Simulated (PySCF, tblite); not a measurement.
**C₅H₈GaN: geometry, infrared bands and NMR shifts**

Aim: predict the infrared bands and NMR shifts of C₅H₈GaN (`C#CC[N]([GaH2])C=C`).

The runs use tblite 0.8.0 and PySCF 2.14.0, with density-fitted response routines of our own; the level of theory stands in each step. All values are computed, except where a source is named. Atoms are numbered from 0 throughout.

### 1 Starting geometry

15 atoms, charge 0, multiplicity 1; geometry from: force field or distance geometry start.

Bonds of the start (Å): C0–C1 1.24, C1–C2 1.46, C2–N3 1.43, N3–Ga4 1.98, N3–C5 1.45, C5–C6 1.33, C0–H7 1.08, C2–H8 1.10, C2–H9 1.14, Ga4–H10 1.71, Ga4–H11 1.68, C5–H12 1.12, C6–H13 1.10, C6–H14 1.10.

### 2 Relaxing the molecule with GFN2-xTB

What the job is given:

```
{"job": {"kind": "relax", "xc": "GFN2-xTB", "basis": "xTB"}, "charge": 0, "multiplicity": 1}
C      2.866200     1.755200    -0.336100
C      2.087700     0.796700    -0.374500
C      1.212600    -0.372500    -0.407600
N     -0.124700     0.026500    -0.089900
Ga    -1.035300     1.766300     0.155800
C     -1.088400    -1.033900     0.121700
C     -1.366100    -1.941500    -0.803600
H      3.524700     2.611600    -0.305000
H      1.558500    -1.152400     0.291500
H      1.252500    -0.822100    -1.454800
H     -2.478300     2.165000    -0.669400
H     -1.882400     1.876500     1.606800
H     -1.593200    -1.045400     1.119900
H     -0.835300    -1.884300    -1.762900
H     -2.102900    -2.737600    -0.619500
```

The run is started by

```bash
$ OMP_NUM_THREADS=1 python probes_run.py task.json out
```

One launch serves the whole session: the jobs run in the order shown.

What it wrote:

```text
step      E/eV     max force
  0    -509.80931    3.222
  1    -509.84040    7.533
  2    -510.13295    1.440
  3    -510.24801    1.322
  4    -510.47393    1.608
  5    -510.56947    0.712
  6    -510.62311    0.564
  7    -510.65817    0.688
  8    -510.68812    0.550
  9    -510.70469    0.329
 10    -510.71610    0.260
 11    -510.72616    0.285
 12    -510.73978    0.372
 13    -510.75941    0.398
 14    -510.78448    0.431
 15    -510.80803    0.375
 16    -510.82787    0.372
 17    -510.84901    0.484
 18    -510.86943    0.387
 19    -510.88689    0.383
 20    -510.90125    0.289
 21    -510.91643    0.309
 22    -510.93479    0.346
 23    -510.95290    0.340
 24    -510.96583    0.375
 25    -510.97595    0.286
 26    -510.98553    0.217
 27    -510.99200    0.227
 28    -510.99785    0.401
 29    -511.00485    0.279
 30    -511.01621    0.186
 31    -511.02128    0.210
 32    -511.02880    0.253
 33    -511.03451    0.234
 34    -511.04165    0.178
 35    -511.04958    0.251
 36    -511.05911    0.324
 37    -511.06900    0.374
 38    -511.08016    0.355
 39    -511.09421    0.310
 40    -511.11151    0.367
 41    -511.13278    0.569
 42    -511.16019    0.661
 43    -511.18803    0.467
 44    -511.20609    0.441
 45    -511.21188    0.664
 46    -511.22766    0.297
 47    -511.23804    0.277
 48    -511.25348    0.444
 49    -511.26498    0.307
 50    -511.27144    0.162
 51    -511.27424    0.117
 52    -511.27672    0.107
 53    -511.27876    0.128
 54    -511.28062    0.090
 55    -511.28241    0.092
 56    -511.28403    0.094
 57    -511.28505    0.081
 58    -511.28563    0.063
 59    -511.28618    0.062
 60    -511.28699    0.083
 61    -511.28783    0.076
 62    -511.28848    0.080
 63    -511.28898    0.073
 64    -511.28959    0.066
 65    -511.29041    0.082
 66    -511.29130    0.094
 67    -511.29201    0.093
 68    -511.29253    0.066
 69    -511.29301    0.049
 70    -511.29352    0.059
 71    -511.29400    0.056
 72    -511.29440    0.069
 73    -511.29474    0.050
 74    -511.29507    0.049
 75    -511.29537    0.066
 76    -511.29567    0.060
 77    -511.29600    0.068
 78    -511.29632    0.044
 79    -511.29654    0.031
 80    -511.29665    0.026
 81    -511.29671    0.020
 82    -511.29677    0.020
 83    -511.29680    0.013
 84    -511.29682    0.009
```

Along the way: (not every step is listed)

| step | energy from step 0 (eV) | largest force (eV/Å) |
| --- | --- | --- |
| 0 | 0.0000 | 3.2225 |
| 1 | -0.0311 | 7.5332 |
| 2 | -0.3236 | 1.4398 |
| 3 | -0.4387 | 1.3216 |
| 4 | -0.6646 | 1.6079 |
| 5 | -0.7602 | 0.7115 |
| 6 | -0.8138 | 0.5638 |
| 7 | -0.8489 | 0.6878 |
| 8 | -0.8788 | 0.5503 |
| 15 | -0.9987 | 0.3753 |
| 22 | -1.1255 | 0.3463 |
| 29 | -1.1955 | 0.2788 |
| 36 | -1.2498 | 0.3244 |
| 43 | -1.3787 | 0.4670 |
| 50 | -1.4621 | 0.1623 |
| 57 | -1.4757 | 0.0807 |
| 64 | -1.4803 | 0.0658 |
| 71 | -1.4847 | 0.0563 |
| 78 | -1.4870 | 0.0443 |
| 79 | -1.4872 | 0.0309 |
| 80 | -1.4873 | 0.0261 |
| 81 | -1.4874 | 0.0203 |
| 82 | -1.4875 | 0.0205 |
| 83 | -1.4875 | 0.0135 |
| 84 | -1.4875 | 0.0087 |

Distances of close pairs at the start and the end, largest changes first:

| bond | before (Å) | after (Å) | change (Å) |
| --- | --- | --- | --- |
| Ga4–H10 | 1.709 | 1.557 | -0.152 |
| Ga4–H11 | 1.684 | 1.553 | -0.131 |
| N3–Ga4 | 1.979 | 1.882 | -0.097 |
| N3–C5 | 1.448 | 1.383 | -0.066 |
| C2–H9 | 1.140 | 1.099 | -0.041 |
| C2–N3 | 1.431 | 1.468 | +0.037 |
| C5–H12 | 1.119 | 1.089 | -0.030 |
| C0–C1 | 1.235 | 1.209 | -0.027 |

The next job starts from the end point, and lists it.

### 3 Harmonic vibrations with GFN2-xTB

What the job is given:

```
{"job": {"kind": "ir", "xc": "GFN2-xTB", "basis": "xTB"}, "charge": 0, "multiplicity": 1}
C      2.064522     1.953057    -0.116805
C      1.688273     0.857077    -0.461189
C      0.930939    -0.352043    -0.716453
N     -0.392682    -0.068091    -0.149197
Ga    -0.593985     1.731952     0.363020
C     -1.301813    -1.108865    -0.100343
C     -1.146062    -2.352109    -0.546034
H      2.615536     2.830566     0.088342
H      1.401598    -1.208852    -0.214586
H      0.885187    -0.559926    -1.794660
H     -1.036489     2.808330    -0.671311
H     -0.697798     2.059162     1.877745
H     -2.232815    -0.810350     0.378579
H     -0.252890    -2.700484    -1.033632
H     -1.935937    -3.071437    -0.431042
```

What it wrote:

```text
mode    cm-1     km/mol
  1      37.6      0.32
  2      94.0      4.88
  3     100.6     10.53
  4     140.8      0.14
  5     189.6      5.83
  6     209.7      3.98
  7     256.2      3.15
  8     300.8      6.77
  9     339.1     21.55
 10     384.3    100.95
 11     460.4    236.95
 12     508.5     39.26
 13     616.1      0.65
 14     622.4     36.80
 15     633.6      3.45
 16     664.9      8.07
 17     717.8    393.13
 18     789.9     28.06
 19     960.0      6.96
 20     971.5      5.90
 21     985.7      5.11
 22    1006.1     69.48
 23    1034.7     57.05
 24    1120.4      0.74
 25    1226.1    122.76
 26    1260.9      0.32
 27    1301.2      8.77
 28    1421.8     38.97
 29    1450.1     18.97
 30    1663.8    559.13
 31    1685.2    258.14
 32    1690.7    351.35
 33    2197.0     38.23
 34    2853.9     26.60
 35    2884.4     24.62
 36    2966.6     53.07
 37    3119.6     24.08
 38    3143.9     50.72
 39    3306.3     29.11
```

Which atoms move in the most intense modes:

| cm⁻¹ | km/mol | atoms |
| --- | --- | --- |
| 384 | 101.0 | H10 46 %, H11 44 % |
| 460 | 236.9 | H10 50 %, H11 35 % |
| 718 | 393.1 | H11 49 %, H10 46 % |
| 1006 | 69.5 | C2 38 %, N3 28 % |
| 1226 | 122.8 | N3 47 %, C5 27 % |
| 1664 | 559.1 | H10 95 % |
| 1685 | 258.1 | H11 87 % |
| 1691 | 351.4 | C5 48 %, C6 33 % |

### 4 Shielding tensors: PBE0/pcSseg-1

The job, as its differences from that of step 3:

```diff
@@ -1,2 +1,2 @@
-{"job": {"kind": "ir", "xc": "GFN2-xTB", "basis": "xTB"}, "charge": 0, "multiplicity": 1}
+{"job": {"kind": "nmr", "xc": "PBE0", "basis": "pcSseg-1"}, "charge": 0, "multiplicity": 1}
 C      2.064522     1.953057    -0.116805
```

With the program's defaults for keys left out, this is: GIAO PBE0/pcSseg-1 NMR shielding, non-relativistic, gas phase.

What it wrote:

```text
coarse grid: 58216 points
cycle   1  E = -2173.9440549985  dE =  3.564e-01  |g| = 1.016e+00  |ddm| = 3.796e+00
cycle   2  E = -2173.8955608781  dE =  4.849e-02  |g| = 1.165e+00  |ddm| = 1.269e+00
cycle   3  E = -2174.0480831635  dE = -1.525e-01  |g| = 8.520e-02  |ddm| = 7.391e-01
cycle   4  E = -2174.0488544930  dE = -7.713e-04  |g| = 4.140e-02  |ddm| = 1.041e-01
cycle   5  E = -2174.0492335908  dE = -3.791e-04  |g| = 1.594e-02  |ddm| = 4.105e-02
cycle   6  E = -2174.0492903897  dE = -5.680e-05  |g| = 4.836e-03  |ddm| = 1.441e-02
cycle   7  E = -2174.0492957705  dE = -5.381e-06  |g| = 1.085e-03  |ddm| = 3.845e-03
final grid: 123304 points
cycle   8  E = -2174.0493045161  dE =  2.272e-07  |g| = 1.518e-03  |ddm| = 2.713e-03
cycle   9  E = -2174.0493036295  dE =  8.866e-07  |g| = 2.468e-03  |ddm| = 2.909e-03
cycle  10  E = -2174.0493049963  dE = -1.367e-06  |g| = 4.081e-04  |ddm| = 1.833e-03
cycle  11  E = -2174.0493050370  dE = -4.076e-08  |g| = 4.228e-05  |ddm| = 3.033e-04
cycle  12  E = -2174.0493050375  dE = -4.675e-10  |g| = 1.076e-05  |ddm| = 5.464e-05
converged SCF energy = -2174.0493050375

GIAO shielding tensors (ppm)
atom      isotropic    diamagn.    paramagn.     s11        s22        s33       span
  0 C      107.016     262.615    -155.599     35.243     40.615    245.189    209.946
  1 C       88.437     261.596    -173.159    -25.656     -1.560    292.527    318.183
  2 C      148.106     249.050    -100.945    133.149    143.043    168.124     34.975
  3 N      180.361     334.535    -154.174    126.947    177.216    236.920    109.973
  4 Ga    1365.926    2639.416   -1273.490   1189.853   1341.331   1566.594    376.741
  5 C       37.613     249.172    -211.559    -72.727     54.715    130.852    203.579
  6 C      106.540     255.428    -148.888     23.370    121.893    174.357    150.986
  7 H       29.455      33.140      -3.685     23.839     24.994     39.532     15.693
  8 H       27.849      29.737      -1.888     23.469     26.844     33.234      9.765
  9 H       27.790      28.546      -0.755     23.630     26.149     33.592      9.962
 10 H       25.862      28.964      -3.101     19.898     21.326     36.363     16.464
 11 H       26.020      29.356      -3.336     20.243     21.017     36.801     16.558
 12 H       25.428      30.610      -5.182     21.777     24.869     29.639      7.861
 13 H       28.312      32.035      -3.722     25.602     25.737     33.598      7.995
 14 H       27.861      28.613      -0.753     25.721     25.951     31.910      6.189
```

It took 54 s on 1 thread, shared host.

Shifts follow as δ = σ(reference) − σ, with reference shieldings (ppm) from runs at the same level and on the same kind of geometry: 1H TMS 31.72, 13C TMS 186.9, 15N NH3 267.7. The references are single molecules in the gas phase, so shifts against H2O, NH3 or PH3 are not on the usual liquid scales. Atoms listed in one row are averaged.

| atoms | environment | σ (ppm) | δ (ppm) |
| --- | --- | --- | --- |
| C5 | alkene carbon bearing nitrogen | 37.6 | 149.3 |
| C1 | alkyne carbon | 88.4 | 98.5 |
| C6 | β carbon of an enol-ether or enamine type C=C | 106.5 | 80.4 |
| C0 | terminal alkyne carbon | 107.0 | 79.9 |
| C2 | propargylic sp3 CH2 bonded to N | 148.1 | 38.8 |
| H12 | hydrogen on an alkene carbon bearing nitrogen | 25.43 | 6.29 |
| H10, H11 | hydrogen on a Ga bonded to N | 25.94 | 5.78 |
| H8, H9 | hydrogen on a propargylic sp3 CH2 bonded to N | 27.82 | 3.90 |
| H14 | hydrogen on a β carbon of an enol-ether or enamine type C=C | 27.86 | 3.86 |
| H13 | hydrogen on a β carbon of an enol-ether or enamine type C=C | 28.31 | 3.40 |
| H7 | hydrogen on a terminal alkyne carbon | 29.45 | 2.26 |
| N3 | enamine nitrogen | 180.4 | 87.4 |
| Ga4 | Ga bonded to N, 2 H | 1366 | – |

Charges from the same density, by scheme (e):

| atoms | Mulliken | IAO | Hirshfeld | ESP fit |
| --- | --- | --- | --- | --- |
| C0 | -0.25 | -0.22 | -0.07 | -0.44 |
| C1 | 0.00 | 0.02 | 0.01 | 0.07 |
| C2 | 0.14 | -0.16 | -0.01 | -0.11 |
| N3 | -0.90 | -0.44 | -0.19 | -0.28 |
| Ga4 | 0.72 | 0.61 | 0.40 | 0.71 |
| C5 | 0.11 | -0.02 | -0.01 | -0.14 |
| C6 | -0.28 | -0.45 | -0.18 | -0.57 |

Mayer bond orders: C0–C1 2.51, C1–C2 1.10, C2–N3 0.95, N3–Ga4 0.62, N3–C5 1.10, C5–C6 1.86.

Orbitals, density, ELF and potential are computed afterwards from the orbital file.

Frontier orbitals at PBE0/pcSseg-1, with the share of their density that lies nearest to each atom:

| orbital | energy (eV) | lies on |
| --- | --- | --- |
| HOMO | -5.65 | N3 36 %; C6 32 %; C5 9 % |
| LUMO | -1.14 | Ga4 24 %; C1 23 %; H10, H11 about 11 % each |

ELF in a plane through or near 11 of the atoms.

Values, 10 rows by 14 columns:
```
0.00 0.00 0.00 0.00 0.00 0.00 0.00 0.00 0.00 0.00 0.00 0.00 0.00 0.00
0.00 0.00 0.00 0.00 0.02 0.06 0.01 0.00 0.00 0.00 0.00 0.00 0.00 0.00
0.00 0.00 0.00 0.01 0.27 0.54 0.20 0.00 0.89 0.94 0.01 0.00 0.00 0.00
0.00 0.00 0.00 0.01 0.32 0.40 0.17 0.08 0.98 0.98 0.02 0.07 0.00 0.00
0.00 0.00 0.00 0.03 0.10 0.15 0.42 0.62 0.21 0.63 0.66 0.99 0.42 0.00
0.00 0.00 0.86 0.91 0.68 0.69 0.23 0.84 0.16 0.53 0.37 0.88 0.15 0.00
0.00 0.00 0.97 0.99 0.34 0.29 0.85 0.47 0.09 0.96 0.98 0.04 0.00 0.00
0.00 0.00 0.02 0.13 0.49 0.60 0.11 0.49 0.11 0.07 0.45 0.00 0.00 0.00
0.00 0.00 0.00 0.00 0.03 0.03 0.00 0.00 0.00 0.00 0.00 0.00 0.00 0.00
0.00 0.00 0.00 0.00 0.00 0.00 0.00 0.00 0.00 0.00 0.00 0.00 0.00 0.00
```
The map spans 12.7 Å across and 9.6 Å up, centred on the molecule. Atoms in the plane (x, y in Å): C0 (-2.7, -0.9), C1 (-1.5, -1.2), C2 (-0.1, -1.1), N3 (0.2, 0.3), Ga4 (-1.3, 1.4), C5 (1.6, 0.7), C6 (2.6, -0.1), H7 (-3.7, -1.0), H12 (1.7, 1.8), H13 (2.6, -1.1), H14 (3.6, 0.4).

log10 of the density (e/Å³) in the same plane.

Ten even steps from ' ' (-4.0) to '@' (1.6):
```
                                                        
                ..........                              
            ....::::::::::....  ....                    
            ..::----==----::::..::::::..                
          ..::--==++++++==------======--::              
          ..::==++++****++==--==++**++==--....          
          ..::==++**%%@@**++++++**##**++==----::..      
        ..::::==++**@@@@##******####**++++====--::      
        ..::--==++++**##**########@@##********==--..    
      ..::--==++++++++++**##%%##############**++--..    
    ..--==++****##********####******##%%##**++==--..    
    ..--++**####@@############**++++**####++==--::      
    ..--++**########@@########**++++******==--::..      
      ::==++++******##******##**++==++++++==::..        
      ..::--====++++++++++++++++==--------::..          
        ..::----========----==----::::::::..            
            ..::::::::::::::::::..                      
                ........                                
                                                        
                                                        
```
The map spans 12.7 Å across and 9.6 Å up, centred on the molecule. Atoms in the plane (x, y in Å): C0 (-2.7, -0.9), C1 (-1.5, -1.2), C2 (-0.1, -1.1), N3 (0.2, 0.3), Ga4 (-1.3, 1.4), C5 (1.6, 0.7), C6 (2.6, -0.1), H7 (-3.7, -1.0), H12 (1.7, 1.8), H13 (2.6, -1.1), H14 (3.6, 0.4).

On the surface of density 0.002 e/bohr³ the electrostatic potential runs from -1.06 V near C6 to 2.10 V near Ga4.

### 5 Results

| quantity | value |
| --- | --- |
| strongest single infrared mode (GFN2-xTB) | 1664 cm⁻¹, 559 km/mol |
| zero-point energy (GFN2-xTB) | 64.8 kcal/mol |
| 13C shifts against TMS (PBE0/pcSseg-1) | 149.3, 98.5, 80.4, 79.9, 38.8 ppm |
| 1H shifts against TMS (PBE0/pcSseg-1) | 6.29, 5.78, 3.90, 3.86, 3.40, 2.26 ppm |
| 15N shifts against NH3 (PBE0/pcSseg-1) | 87.4 ppm |
| shieldings of Ga (PBE0/pcSseg-1) | Ga4 1365.9 ppm |
| surface potential, least and greatest | -1.06 V and 2.10 V |

In words: Over 84 steps the energy fell by 1.488 eV; of the bonded pairs, Ga4–H10 changed most, 1.709 to 1.557 Å. No mode is imaginary among the 39: a minimum at this level. The strongest single mode, at 1664 cm⁻¹, moves mainly H10. GFN2-xTB is a fitted tight-binding method: band positions and strengths are rough. Its intensities can rank the bands wrongly. C5 (alkene carbon bearing nitrogen) lies farthest downfield among carbon, at 149.3 ppm; an sp2 carbon further deshielded by the attached heteroatom. The most deshielded hydrogen is H12 (hydrogen on an alkene carbon bearing nitrogen), at 6.29 ppm: attached to an sp2 carbon and in the plane of the double bond. At PBE0/pcSseg-1: The widest tensor belongs to Ga4: span 377 ppm, with a paramagnetic part of -1273 ppm. By nearest atom (PBE0/pcSseg-1), the HOMO sits on N3 36 %; C6 32 % and the LUMO on Ga4 24 %; C1 23 %. Spin-orbit coupling is left out, which matters for shieldings and couplings at and beside the heavy atoms.
